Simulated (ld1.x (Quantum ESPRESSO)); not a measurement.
# A PAW potential for cadmium, from input to tests

Aim: build the potential from the settings below, then test how well it stands in for the atom: other configurations, scattering, ghost states and the plane-wave cutoff that it needs.

Method: ld1.x (Quantum ESPRESSO) 7.5, PBE, scalar-relativistic.

### Step 1. The design

The settings as typed:

* element: cadmium (Cd, Z = 48)
* type: PAW
* frozen core: [Ar] 3d10
* valence charge: 20
* reference configuration: 4s2 4p6 4d10 5s2 5p0
* partial waves: 4s (bound): rcut 1.40, rcutus 1.50 bohr; 5s (bound): rcut 1.40, rcutus 1.50 bohr; 4p (bound): rcut 1.40, rcutus 1.90 bohr; 5p (bound, empty): rcut 1.40, rcutus 1.90 bohr; 4d (bound): rcut 1.70, rcutus 1.80 bohr; 4d channel at -0.5 Ry: rcut 1.70, rcutus 1.80 bohr
* local potential: all-electron potential smoothed inside 1.15 bohr (lloc = -2)
* core correction: Bessel-smoothed model core inside 1.45 bohr
* augmentation charge: PSQ, radius 1.55 bohr

The nodes and maxima of the atom's own shells, from an earlier all-electron run, set the scale for the radii.

All-electron outer shells of the reference configuration (PBE, scalar-relativistic, ld1.x):

```tsv
shell	level (eV)	outermost node (bohr)	outermost maximum (bohr)
3p	-601.27	0.14	0.32
3d	-393.64	–	0.27
4s	-105.92	0.43	0.79
4p	-66.97	0.43	0.84
4d	-11.73	0.42	0.98
5s	-5.66	1.07	2.35
5p	-1.18	1.20	3.33
```

### Step 2. Generation

Cd.in

```
 &input
   title='Cd', zed=48., rel=1, dft='PBE', iswitch=3,
   config='[Kr] 4d10 5s2 5p0',
   nld=3, rlderiv=2.05, eminld=-10.0, emaxld=5.0, deld=0.04
 /
 &inputp
   pseudotype=3, lpaw=.true., tm=.true., lloc=-2, rcloc=1.15,
   nlcc=.true., new_core_ps=.true., rcore=1.45,
   which_augfun='PSQ', rmatch_augfun=1.55,
   file_pseudopw='Cd.UPF', file_wfcaegen='ae.wfc', file_wfcncgen='nc.wfc', file_beta='beta', file_chi='chi', file_wfcusgen='us.wfc'
 /
6
4S  1  0   2.00   0.00  1.40  1.50  0.0
5S  2  0   2.00   0.00  1.40  1.50  0.0
4P  2  1   6.00   0.00  1.40  1.90  0.0
5P  3  1   0.00   0.00  1.40  1.90  0.0
4D  3  2  10.00   0.00  1.70  1.80  0.0
4D  3  2   0.00  -0.50  1.70  1.80  0.0
 &test
   configts(1)='4s2 4p6 4d10 5s2 5p0'
 /
```

The run is started by

```bash
$ ld1.x < Cd.in > Cd.out
```

What the program wrote to Cd.out (without the banner and most projector matrices):

```text
     Program LD1 v.7.5
     --------------------------- All-electron run ----------------------------

     Cd
     scalar relativistic calculation

     atomic number is 48.00
     dft =PBE   lsd =0 sic =0 latt =0  beta=0.20 tr2=1.0E-14
     Exchange-correlation= PBE
                           (   1   4   3   4   0   0   0)
     mesh =1239 r(mesh) =  99.86297 a.u. xmin = -7.00 dx = 0.01250
     1 Ry =  13.60569312 eV, c = 137.03599908

     n l     nl                  e(Ry)          e(Ha)          e(eV)
     1 0     1S 1( 2.00)     -1949.6083      -974.8042    -26525.7728
     2 0     2S 1( 2.00)      -289.4416      -144.7208     -3938.0529
     2 1     2P 1( 6.00)      -259.7080      -129.8540     -3533.5072
     3 0     3S 1( 2.00)       -53.9458       -26.9729      -733.9697
     3 1     3P 1( 6.00)       -44.1926       -22.0963      -601.2706
     4 0     4S 1( 2.00)        -7.7848        -3.8924      -105.9175
     4 1     4P 1( 6.00)        -4.9220        -2.4610       -66.9671
     3 2     3D 1(10.00)       -28.9318       -14.4659      -393.6377
     4 2     4D 1(10.00)        -0.8624        -0.4312       -11.7329
     5 0     5S 1( 2.00)        -0.4159        -0.2080        -5.6592
     5 1     5P 1( 0.00)        -0.0870        -0.0435        -1.1835

     final scf error:  7.0E-15 reached in  26 iterations

     Etot =  -11189.313619 Ry,   -5594.656809 Ha, -152238.367353 eV

     Ekin =   11643.488319 Ry,    5821.744159 Ha,  158417.728944 eV
     Encl =  -27054.241347 Ry,  -13527.120673 Ha, -368091.705440 eV
     Eh   =    4530.042769 Ry,    2265.021385 Ha,   61634.371750 eV
     Exc  =    -308.603360 Ry,    -154.301680 Ha,   -4198.762607 eV

     normalization and overlap integrals

     s(1S/1S) =  1.000000  <r> =   0.0304  <r2> =    0.0012  r(max) =   0.0196
     s(2S/2S) =  1.000000  <r> =   0.1317  <r2> =    0.0204  r(max) =   0.1112
     s(2P/2P) =  1.000000  <r> =   0.1149  <r2> =    0.0161  r(max) =   0.0888
     s(3S/3S) =  1.000000  <r> =   0.3583  <r2> =    0.1468  r(max) =   0.3259
     s(3P/3P) =  1.000000  <r> =   0.3571  <r2> =    0.1480  r(max) =   0.3178
     s(4S/4S) =  1.000000  <r> =   0.8791  <r2> =    0.8757  r(max) =   0.7916
     s(4P/4P) =  1.000000  <r> =   0.9602  <r2> =    1.0567  r(max) =   0.8427
     s(3D/3D) =  1.000000  <r> =   0.3347  <r2> =    0.1333  r(max) =   0.2668
     s(4D/4D) =  1.000000  <r> =   1.2895  <r2> =    2.0329  r(max) =   0.9790
     s(5S/5S) =  1.000000  <r> =   2.8995  <r2> =    9.7602  r(max) =   2.3486
     s(5P/5P) =  1.000000  <r> =   4.5624  <r2> =   25.1869  r(max) =   3.3328

     ------------------------ End of All-electron run ------------------------

     --------------------- Generating PAW atomic setup --------------------

      Generating local potential from pseudized AE potential:
      Matching radius rcloc =   1.1500
      Enforcing V''(0)=0 (lloc=-2)

      Local pseudo, rcloc= 1.137 Estimated cut-off energy=    24.65 Ry

      Computing core charge for nlcc:

       r > 1.46 : true rho core
      Core charge pseudized with two Bessel functions
      Integrated core pseudo-charge :   0.03
      Wfc-us  4S rcutus= 1.498  Estimated cut-off energy=    24.92 Ry
      Wfc-us  5S rcutus= 1.498  Estimated cut-off energy=    50.50 Ry
      Wfc-us  4P rcutus= 1.923  Estimated cut-off energy=    24.03 Ry
      Wfc-us  5P rcutus= 1.923  Estimated cut-off energy=    44.94 Ry
      Wfc-us  4D rcutus= 1.784  Estimated cut-off energy=    37.00 Ry
      Wfc-us  4D rcutus= 1.784  Estimated cut-off energy=    39.80 Ry

     Required augmentation: PSQ   radius:    1.550000

     Q pseudized with Bessel functions
     Expected ecutrho=     181.0204 due to l1=  2   l2=  2

     Estimated PAW energy = -606.110073 Ryd

     The PAW screened D coefficients
     8.54939     5.01571     0.00000     0.00000     0.00000     0.00000
     5.01571     2.16166     0.00000     0.00000     0.00000     0.00000
     0.00000     0.00000    -2.86667     1.30816     0.00000     0.00000
     0.00000     0.00000     1.30816     0.77122     0.00000     0.00000
     0.00000     0.00000     0.00000     0.00000    -0.72915    -0.39090
     0.00000     0.00000     0.00000     0.00000    -0.39090    -0.20757

     The PAW descreened D coefficients (US)
     2.40556    -0.45218     0.00000     0.00000     0.00000     0.00000
    -0.45218    -0.70012     0.00000     0.00000     0.00000     0.00000
     0.00000     0.00000     6.12639    -0.23791     0.00000     0.00000
     0.00000     0.00000    -0.23791    -3.33116     0.00000     0.00000
     0.00000     0.00000     0.00000     0.00000     3.44129     2.24983
     0.00000     0.00000     0.00000     0.00000     2.24983     1.39644

     ------------------- End of pseudopotential generation -------------------

     [... the all-electron block is printed once more ...]


     Computing logarithmic derivative in   2.05972
     Computing logarithmic derivative in   2.05972
     Computing the partial wave expansion
     R is outside the sphere for l=    0 j= 0.00
     R is outside the sphere for l=    0 j= 0.00
     R is outside the sphere for l=    1 j= 0.00
     R is outside the sphere for l=    1 j= 0.00
     R is outside the sphere for l=    2 j= 0.00
     R is outside the sphere for l=    2 j= 0.00

     ---------------------- Testing the pseudopotential ----------------------

     Cd
     scalar relativistic calculation

     atomic number is 48.00   valence charge is 20.00
     dft = SLA  PW   PBX  PBC   lsd =0 sic =0 latt =0  beta=0.20 tr2=1.0E-14
     mesh =1239 r(mesh) =  99.86297 xmin = -7.00 dx = 0.01250

     n l     nl             e AE (Ry)        e PS (Ry)    De AE-PS (Ry)
     1 0     4S   1( 2.00)       -7.78479       -7.78476       -0.00003
     2 1     4P   1( 6.00)       -4.92199       -4.92196       -0.00002
     3 2     4D   1(10.00)       -0.86235       -0.86233       -0.00002
     2 0     5S   1( 2.00)       -0.41595       -0.41593       -0.00001
     3 1     5P   1( 0.00)       -0.08698       -0.08698       -0.00000

     eps = 3.8E-15  iter = 14

     Etot =  -11189.313619 Ry,   -5594.656809 Ha, -152238.367353 eV
     Etotps =  -606.110070 Ry,    -303.055035 Ha,   -8246.547609 eV

     Ekin =     444.530182 Ry,     222.265091 Ha,    6048.141242 eV
     Encl =   -1033.281958 Ry,    -516.640979 Ha,  -14058.517232 eV
     Ehrt =     291.245023 Ry,     145.622511 Ha,    3962.590403 eV
     Ecxc =    -308.603317 Ry,    -154.301658 Ha,   -4198.762023 eV
     (Ecc =      -0.013562 Ry,      -0.006781 Ha,      -0.184514 eV)

     ---------------------- End of pseudopotential test ----------------------
```

Wall time 1.2 s (1 thread of Neoverse-V2, shared host). This counts the later configuration tests of the new file too.

Partial waves on a coarse radial grid (AE all-electron, PS pseudo):

| r (bohr) | 5s AE | 5s PS | 4s AE | 4s PS |
| --- | --- | --- | --- | --- |
| 0.095 | 0.1212 | 0.2108 | 0.4485 | 0.3128 |
| 0.190 | -0.0999 | 0.3989 | -0.3581 | 0.6074 |
| 0.285 | -0.1816 | 0.5449 | -0.6892 | 0.8671 |
| 0.380 | -0.0601 | 0.6356 | -0.2921 | 1.0783 |
| 0.475 | 0.1108 | 0.6657 | 0.3158 | 1.2317 |
| 0.570 | 0.2363 | 0.6375 | 0.8179 | 1.3228 |
| 0.665 | 0.2891 | 0.5603 | 1.1217 | 1.3521 |
| 0.760 | 0.2756 | 0.4479 | 1.2424 | 1.3248 |
| 0.855 | 0.2145 | 0.3156 | 1.2308 | 1.2501 |
| 0.950 | 0.1250 | 0.1776 | 1.1391 | 1.1399 |
| 1.045 | 0.0225 | 0.0451 | 1.0079 | 1.0076 |
| 1.140 | -0.0820 | -0.0754 | 0.8645 | 0.8662 |
| 1.235 | -0.1817 | -0.1813 | 0.7251 | 0.7271 |
| 1.330 | -0.2728 | -0.2733 | 0.5981 | 0.5991 |
| 1.425 | -0.3533 | -0.3534 | 0.4872 | 0.4873 |
| 1.520 | -0.4225 | -0.4225 | 0.3931 | 0.3931 |
| 1.615 | -0.4808 | -0.4808 | 0.3148 | 0.3148 |
| 1.710 | -0.5286 | -0.5286 | 0.2506 | 0.2506 |
| 1.805 | -0.5670 | -0.5670 | 0.1985 | 0.1985 |
| 1.900 | -0.5967 | -0.5967 | 0.1566 | 0.1566 |
| 1.995 | -0.6189 | -0.6189 | 0.1231 | 0.1231 |
| 2.090 | -0.6343 | -0.6343 | 0.0966 | 0.0966 |
| 2.185 | -0.6440 | -0.6440 | 0.0756 | 0.0756 |
| 2.280 | -0.6486 | -0.6486 | 0.0591 | 0.0591 |
| 2.375 | -0.6489 | -0.6489 | 0.0460 | 0.0460 |
| 2.470 | -0.6455 | -0.6455 | 0.0358 | 0.0358 |

### Step 3. Transferability test

Cd.test.in

```
 &input
   title='Cd', zed=48., rel=1, dft='PBE', iswitch=2,
   config='[Kr] 4d10 5s2 5p0'
 /
 &test
   file_pseudo='Cd.UPF', nconf=8,
   configts(1)='4s2 4p6 4d10 5s2 5p0',
   configts(2)='4s2 4p6 4d10 5s1 5p0',
   configts(3)='4s2 4p6 4d10 5s0 5p0',
   configts(4)='4s2 4p6 4d9 5s0 5p0',
   configts(5)='4s2 4p6 4d8 5s0 5p0',
   configts(6)='4s2 4p6 4d10 5s1.5 5p0',
   configts(7)='4s2 4p6 4d10 5s0 5p1',
   configts(8)='4s2 4p6 4d9 5s2 5p1'
 /
```

The run is started by

```bash
$ ld1.x < Cd.test.in > Cd.test.out
```

Cd.test.out, the pseudopotential blocks:

```text
     ---------------------- Testing the pseudopotential ----------------------

     Cd
     scalar relativistic calculation

     atomic number is 48.00   valence charge is 20.00
     dft =SLA  PW   PBX  PBC   lsd =0 sic =0 latt =0  beta=0.20 tr2=1.0E-14
     mesh =1239 r(mesh) =  99.86297 xmin = -7.00 dx = 0.01250

     n l     nl             e AE (Ry)        e PS (Ry)    De AE-PS (Ry)
     1 0     4S   1( 2.00)       -7.78479       -7.78476       -0.00003
     2 1     4P   1( 6.00)       -4.92199       -4.92196       -0.00002
     3 2     4D   1(10.00)       -0.86235       -0.86233       -0.00002
     2 0     5S   1( 2.00)       -0.41595       -0.41593       -0.00001
     3 1     5P   1( 0.00)       -0.08698       -0.08698       -0.00000

     eps = 4.1E-15  iter = 14

     Etot =  -11189.313619 Ry,   -5594.656809 Ha, -152238.367353 eV
     Etotps =  -606.110070 Ry,    -303.055035 Ha,   -8246.547609 eV

     Ekin =     444.530182 Ry,     222.265091 Ha,    6048.141241 eV
     Encl =   -1033.281958 Ry,    -516.640979 Ha,  -14058.517230 eV
     Ehrt =     291.245023 Ry,     145.622511 Ha,    3962.590403 eV
     Ecxc =    -308.603317 Ry,    -154.301658 Ha,   -4198.762023 eV
     (Ecc =      -0.013562 Ry,      -0.006781 Ha,      -0.184514 eV)

     ---------------------- End of pseudopotential test ----------------------
```

7 tests gave no usable energy difference (4s2 4p6 4d10 5s1 5p0; 4s2 4p6 4d10 5s0 5p0; 4s2 4p6 4d9 5s0 5p0; 4s2 4p6 4d8 5s0 5p0; others); the test run stopped with "negative rho".

### Step 4. Scattering by logarithmic derivatives

Taken from the files of the generation run. The phase is arctan(r·u′/u) with u = r·R, unwrapped, with energies in Ry. A pole is an energy at which the radial function vanishes at the test radius. The pseudo phase is shifted by a multiple of π to meet the all-electron one at the reference energy. Levels narrower than the energy grid can be missing from the poles. Left out: p, where the overlap operator is not positive , so their phases aren't trusted. The last column is the largest difference on the grid between −1 and +1 Ry.

| channel | radius (bohr) | reference (Ry) | poles AE | poles PS | window around the reference with phases within 0.05 rad (Ry) | largest difference near zero (rad) |
| --- | --- | --- | --- | --- | --- | --- |
| s | 2.06 | -0.42 | -7.72, 4.60 | -7.72, 4.46 | the whole range | 0.002 |
| d | 2.06 | -0.86 | -0.29 | -0.29 | the whole range | 0.000 |

Phases (rad) along the scan:

| E (Ry) | s AE | s PS | d AE | d PS |
| --- | --- | --- | --- | --- |
| -10.00 | 1.397 | 1.397 | 1.417 | 1.417 |
| -9.52 | 1.389 | 1.389 | 1.413 | 1.413 |
| -9.04 | 1.379 | 1.379 | 1.409 | 1.409 |
| -8.56 | 1.361 | 1.361 | 1.404 | 1.404 |
| -8.08 | 1.294 | 1.294 | 1.399 | 1.399 |
| -7.60 | -1.671 | -1.671 | 1.393 | 1.393 |
| -7.12 | -1.740 | -1.740 | 1.387 | 1.387 |
| -6.64 | -1.760 | -1.760 | 1.380 | 1.380 |
| -6.16 | -1.775 | -1.776 | 1.372 | 1.372 |
| -5.68 | -1.790 | -1.790 | 1.363 | 1.363 |
| -5.20 | -1.804 | -1.804 | 1.353 | 1.353 |
| -4.72 | -1.821 | -1.821 | 1.340 | 1.340 |
| -4.24 | -1.840 | -1.840 | 1.325 | 1.325 |
| -3.76 | -1.863 | -1.863 | 1.306 | 1.306 |
| -3.28 | -1.892 | -1.892 | 1.280 | 1.280 |
| -2.80 | -1.929 | -1.929 | 1.243 | 1.243 |
| -2.32 | -1.979 | -1.979 | 1.182 | 1.182 |
| -1.84 | -2.050 | -2.050 | 1.055 | 1.055 |
| -1.36 | -2.158 | -2.158 | 0.599 | 0.599 |
| -0.88 | -2.340 | -2.340 | -1.056 | -1.056 |
| -0.40 | -2.675 | -2.675 | -1.527 | -1.527 |
| 0.08 | -3.243 | -3.243 | -1.665 | -1.666 |
| 0.56 | -3.823 | -3.824 | -1.744 | -1.744 |
| 1.04 | -4.171 | -4.173 | -1.806 | -1.807 |
| 1.52 | -4.361 | -4.363 | -1.870 | -1.870 |
| 2.00 | -4.474 | -4.477 | -1.946 | -1.947 |
| 2.48 | -4.549 | -4.552 | -2.051 | -2.053 |
| 2.96 | -4.602 | -4.605 | -2.217 | -2.220 |
| 3.44 | -4.642 | -4.647 | -2.511 | -2.518 |
| 3.92 | -4.675 | -4.680 | -3.041 | -3.052 |
| 4.40 | -4.702 | -4.709 | -3.668 | -3.676 |
| 4.88 | -4.726 | -4.735 | -4.072 | -4.076 |

### Step 5. Plane-wave convergence, by spherical Bessel functions

A separate test, outside the generator: the pseudo-atom's Hamiltonian at the reference potential is diagonalised in spherical Bessel functions j_l(qr) that vanish at 20 bohr, with q² up to the cutoff.

No cutoffs are read. The overlap operator is not positive in p (lowest eigenvalue -0.395), so the test is not defined there. The ghost test is not conclusive.

### Step 6. What came out

| quantity | value |
| --- | --- |
| cutoffs | not determined |
| bound ghosts | not determined |
| configuration tests | no usable energy difference |
| largest phase difference near zero energy, channels read | 0.002 rad |
| lowest eigenvalue of the overlap (Bessel basis) | -0.395 (p) |
| density cutoff estimated by the generator | 181 Ry |

**Reading.** The overlap operator is not positive definite in p, so a plane-wave run would break down once the basis is large enough. The test run broke off, so later configurations gave nothing; no test gave an energy difference. No cutoffs are read. Ghosts could not be judged. Near zero energy the phases of the channels with partial waves that could be evaluated agree within 0.002 rad.
